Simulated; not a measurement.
# CrSe2: the cost of one run

Program: an electronic-structure code. Level of theory: DFT LDA+U (U_eff = 1 eV on Cr d), plane waves, PAW. These are calculated values, not measurements.

## 1. Starting point

The structure is cubic, space group Fm-3m (No. 225). Conventional cell: a = 6.064 Å, b = 6.064 Å, c = 6.064 Å, α = 90.00°, β = 90.00°, γ = 90.00°. Cr (site symmetry m-3m) has 8 Se at 2.63 Å in its first shell of neighbours. Se (site symmetry -43m) is surrounded by 4 Cr at 2.63 Å.

As a file:

```
Cr Se
1.0
     0.00000    3.03190    3.03190
     6.06381    3.03190    3.03190
     6.06381    6.06381    0.00000
Cr Se
2 4
Direct
  0.00000 0.00000 0.00000
  0.00000 0.00000 0.50000
  0.25000 0.25000 0.00000
  0.75000 0.75000 0.00000
  0.25000 0.25000 0.50000
  0.75000 0.75000 0.50000
```

An earlier series on this cell reached its lowest free state from «ferromagnetic start, free, natural orbitals of the symmetric run filled by rank», perhaps among other starts.

## 2. No spin polarisation

File input.yaml:

```yaml
crystal:
  lattice:
    - [0.0, 3.03190283, 3.03190283]
    - [6.06380566, 3.03190283, 3.03190283]
    - [6.06380566, 6.06380566, 0.0]
  atoms:
    - { symbol: Cr, position: [0.0, 0.0, 0.0] }
    - { symbol: Se, position: [0.25, 0.25, 0.0] }
    - { symbol: Se, position: [0.75, 0.75, 0.0] }
    - { symbol: Cr, position: [0.0, 0.0, 0.5] }
    - { symbol: Se, position: [0.25, 0.25, 0.5] }
    - { symbol: Se, position: [0.75, 0.75, 0.5] }
basis:
  ecutwfc: 420
  ecutrho_ratio: 4
kpoints:
  mp_grid: { grid: [5, 5, 5] }
hamiltonian:
  xc: lda
  hubbard:
    sites: [{ site: 0, l: d, u_eff: 1.0 }, { site: 3, l: d, u_eff: 1.0 }]
scf:
  occupations: { method: gaussian, width: 0.05 }
  lower_state_search: "off"
  max_iter: 150
output:
  forces: true
  stress: true
  eigenvalues: true
  populations: true
  hubbard: { sites: [{ site: 0, l: d }, { site: 3, l: d }] }
```

Launch:

```console
> dft run input.yaml --threads 4 --pin off --max-ram 6144MiB --backend cpu --events-out ev --progress --plain --runs-dir out
```

Q: Estimate wall time and peak memory on 4 threads of Arm Neoverse N1, shared host.

About 8.8 s, with a peak of 0.58 GiB.
